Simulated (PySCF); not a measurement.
# C5H8O3S: a tour of settings, part 2 of 2

PySCF 2.14.0. Atoms count from 0.

## 6. Shielding tensors: wB97X/pcSseg-1

The job: settings as JSON, then the geometry in Å.

```
{"job": {"kind": "nmr", "xc": "wB97X", "basis": "pcSseg-1", "pop": true, "scf": {"level_shift": 2.0, "max_cycle": 53}}, "charge": 0, "multiplicity": 1}
O      1.644799    -0.365159     1.995788
S      2.022356    -0.282917     0.617043
O      2.890822    -1.276590     0.079929
O      2.716036     1.167726     0.414633
C      0.589921    -0.103525    -0.413863
C     -0.571484    -0.896876     0.091782
C     -1.727248    -0.777804    -0.895540
C     -1.694293     0.756158    -0.715978
C     -0.537775     0.596355     0.265702
H      2.864134     1.577213     1.268495
H      0.831377     0.004517    -1.457750
H     -0.432622    -1.676742     0.820455
H     -1.518761    -1.148229    -1.898003
H     -2.645932    -1.229740    -0.531238
H     -1.467984     1.338824    -1.607862
H     -2.594741     1.149098    -0.251324
H     -0.375603     1.179720     1.155698
```

Level: GIAO wB97X/pcSseg-1 NMR shielding, non-relativistic, gas phase.

Standard output:

```text
final grid: 144392 points
cycle   1  E = -818.0765350744  dE =  3.552e+00  |g| = 1.846e+00  |ddm| = 3.866e+00
cycle   2  E = -818.7247268361  dE = -6.482e-01  |g| = 7.198e-01  |ddm| = 8.829e-01
cycle   3  E = -818.8354171091  dE = -1.107e-01  |g| = 4.327e-01  |ddm| = 3.891e-01
cycle   4  E = -818.8789919255  dE = -4.357e-02  |g| = 2.862e-01  |ddm| = 2.797e-01
cycle   5  E = -818.8995225507  dE = -2.053e-02  |g| = 1.924e-01  |ddm| = 2.130e-01
cycle   6  E = -818.9091831411  dE = -9.661e-03  |g| = 1.315e-01  |ddm| = 1.606e-01
cycle   7  E = -818.9138091893  dE = -4.626e-03  |g| = 9.227e-02  |ddm| = 1.183e-01
cycle   8  E = -818.9161591258  dE = -2.350e-03  |g| = 6.672e-02  |ddm| = 8.945e-02
cycle   9  E = -818.9174128719  dE = -1.254e-03  |g| = 4.895e-02  |ddm| = 6.838e-02
cycle  10  E = -818.9181111855  dE = -6.983e-04  |g| = 3.520e-02  |ddm| = 5.154e-02
cycle  11  E = -818.9184705147  dE = -3.593e-04  |g| = 2.695e-02  |ddm| = 3.765e-02
cycle  12  E = -818.9186777722  dE = -2.073e-04  |g| = 2.053e-02  |ddm| = 2.862e-02
cycle  13  E = -818.9187972815  dE = -1.195e-04  |g| = 1.564e-02  |ddm| = 2.144e-02
cycle  14  E = -818.9188660336  dE = -6.875e-05  |g| = 1.193e-02  |ddm| = 1.608e-02
cycle  15  E = -818.9189057508  dE = -3.972e-05  |g| = 9.123e-03  |ddm| = 1.207e-02
cycle  16  E = -818.9189286456  dE = -2.289e-05  |g| = 7.025e-03  |ddm| = 9.022e-03
cycle  17  E = -818.9189420399  dE = -1.339e-05  |g| = 5.413e-03  |ddm| = 6.822e-03
cycle  18  E = -818.9189499463  dE = -7.906e-06  |g| = 4.166e-03  |ddm| = 5.198e-03
cycle  19  E = -818.9189546093  dE = -4.663e-06  |g| = 3.208e-03  |ddm| = 3.954e-03
cycle  20  E = -818.9189573601  dE = -2.751e-06  |g| = 2.481e-03  |ddm| = 3.012e-03
cycle  21  E = -818.9189589989  dE = -1.639e-06  |g| = 1.915e-03  |ddm| = 2.308e-03
cycle  22  E = -818.9189599776  dE = -9.786e-07  |g| = 1.481e-03  |ddm| = 1.770e-03
cycle  23  E = -818.9189605629  dE = -5.853e-07  |g| = 1.145e-03  |ddm| = 1.360e-03
cycle  24  E = -818.9189609135  dE = -3.506e-07  |g| = 8.854e-04  |ddm| = 1.047e-03
cycle  25  E = -818.9189611241  dE = -2.106e-07  |g| = 6.858e-04  |ddm| = 8.074e-04
cycle  26  E = -818.9189612512  dE = -1.271e-07  |g| = 5.311e-04  |ddm| = 6.258e-04
cycle  27  E = -818.9189613278  dE = -7.659e-08  |g| = 4.113e-04  |ddm| = 4.847e-04
cycle  28  E = -818.9189613741  dE = -4.626e-08  |g| = 3.187e-04  |ddm| = 3.761e-04
cycle  29  E = -818.9189614020  dE = -2.796e-08  |g| = 2.473e-04  |ddm| = 2.923e-04
cycle  30  E = -818.9189614190  dE = -1.699e-08  |g| = 1.915e-04  |ddm| = 2.276e-04
cycle  31  E = -818.9189614293  dE = -1.027e-08  |g| = 1.488e-04  |ddm| = 1.768e-04
cycle  32  E = -818.9189614355  dE = -6.234e-09  |g| = 1.155e-04  |ddm| = 1.376e-04
cycle  33  E = -818.9189614393  dE = -3.797e-09  |g| = 8.965e-05  |ddm| = 1.073e-04
cycle  34  E = -818.9189614416  dE = -2.305e-09  |g| = 6.970e-05  |ddm| = 8.359e-05
cycle  35  E = -818.9189614430  dE = -1.406e-09  |g| = 5.424e-05  |ddm| = 6.520e-05
cycle  36  E = -818.9189614439  dE = -8.570e-10  |g| = 4.222e-05  |ddm| = 5.096e-05
cycle  37  E = -818.9189614444  dE = -5.257e-10  |g| = 3.284e-05  |ddm| = 3.988e-05
cycle  38  E = -818.9189614448  dE = -3.231e-10  |g| = 2.564e-05  |ddm| = 3.116e-05
level shift removed, Fock matrix diagonalised once more
converged SCF energy = -818.9189614448

GIAO shielding tensors (ppm)
atom      isotropic    diamagn.    paramagn.     s11        s22        s33       span
  0 O      132.023     404.898    -272.875     88.098    137.615    170.356     82.259
  1 S      181.587    1050.121    -868.534     46.458    158.294    340.010    293.552
  2 O      101.365     397.548    -296.182     55.314    113.197    135.584     80.270
  3 O      133.601     393.709    -260.107     39.500     68.326    292.978    253.478
  4 C      140.308     261.795    -121.488    101.477    114.815    204.631    103.154
  5 C      167.977     253.903     -85.927    138.794    154.397    210.739     71.945
  6 C      167.567     250.553     -82.986    159.063    163.814    179.823     20.760
  7 C      168.131     249.881     -81.749    159.515    164.377    180.501     20.987
  8 C      167.944     252.271     -84.327    138.822    151.776    213.235     74.413
  9 H       27.135      29.951      -2.816     21.690     22.806     36.908     15.218
 10 H       29.438      33.959      -4.520     23.831     28.953     35.531     11.700
 11 H       29.755      33.999      -4.244     23.255     28.640     37.368     14.113
 12 H       30.279      30.253       0.025     25.799     27.247     37.789     11.990
 13 H       29.559      30.234      -0.674     25.659     26.536     36.483     10.825
 14 H       30.321      30.388      -0.068     25.907     27.297     37.758     11.851
 15 H       29.621      30.264      -0.643     25.749     26.610     36.504     10.755
 16 H       30.028      34.477      -4.449     23.573     28.798     37.712     14.138
```

Wall time 3.4 min (1 thread of Intel Xeon at 2.70GHz, shared host); peak memory 1.1 GiB.

Despite a large level shift, the SCF converged in 38 cycles.

Key values: δ C4 49.3, C6 21.8, C5 21.7, O0 220.8, H9 4.68, H10 2.37 ppm (means over like atoms).

## 7. Side by side: NMR shifts

Shifts (ppm) of some atoms, chosen among heavy atoms and hydrogens apart, means over like atoms, with basis size and wall time:

| run | C4 | C5 | C6 | H9 | H10 | O0 | O3 | functions | time |
| --- | --- | --- | --- | --- | --- | --- | --- | --- | --- |
| LDA/cc-pVDZ | 55.4 | 26.9 | 23.4 | 4.05 | 2.31 | 235.3 | 213.7 | 170 | 78 s |
| HSE06/6-31++G** | 48.9 | 23.9 | 23.1 | 4.68 | 2.69 | 206.1 | 192.7 | 214 | 3.6 min |
| wB97X/pcSseg-1 | 49.3 | 21.7 | 21.8 | 4.68 | 2.37 | 220.8 | 203.9 | 200 | 3.4 min |

## 8. Summary of results

What follows sums up all 2 parts.

```
                                                             quantity                                            value
13C shifts against TMS (LDA/cc-pVDZ, means over atoms taken as alike)                             55.4, 26.9, 23.4 ppm
 1H shifts against TMS (LDA/cc-pVDZ, means over atoms taken as alike)                 4.05, 2.31, 2.20, 1.93, 1.49 ppm
17O shifts against H2O (LDA/cc-pVDZ, means over atoms taken as alike)                                 235.3, 213.7 ppm
                                        shieldings of S (LDA/cc-pVDZ)                                     S1 256.2 ppm
                                      lowest singlet (PBE0/6-31++G**)                      7.09 eV (175 nm), f = 0.003
                                                       lowest triplet                                          7.01 eV
                                surface potential, least and greatest                               -1.57 V and 2.86 V
                                             range of the shift of O0                               206.1 to 235.3 ppm
                                        property runs in this session  5, of which 0 failed and 1 gave unsound results
```

**Reading.** Single values in the summary come from the first run of each kind that ended normally (LDA/cc-pVDZ; PBE0/6-31++G**), which need not be the best level. The lowest singlet, at 7.09 eV, is HOMO→LUMO 0.94 and is weak. The lowest triplet lies 0.08 eV below the lowest singlet (triplets in Tamm-Dancoff, singlets in full TDDFT). Among the atoms with a shift in every run: In ppm, O0 (with its like atoms) moves most: its shift spreads over 29.2 ppm, from 206.1 (HSE06/6-31++G**) to 235.3 (LDA/cc-pVDZ). Part of that comes from the computed reference.
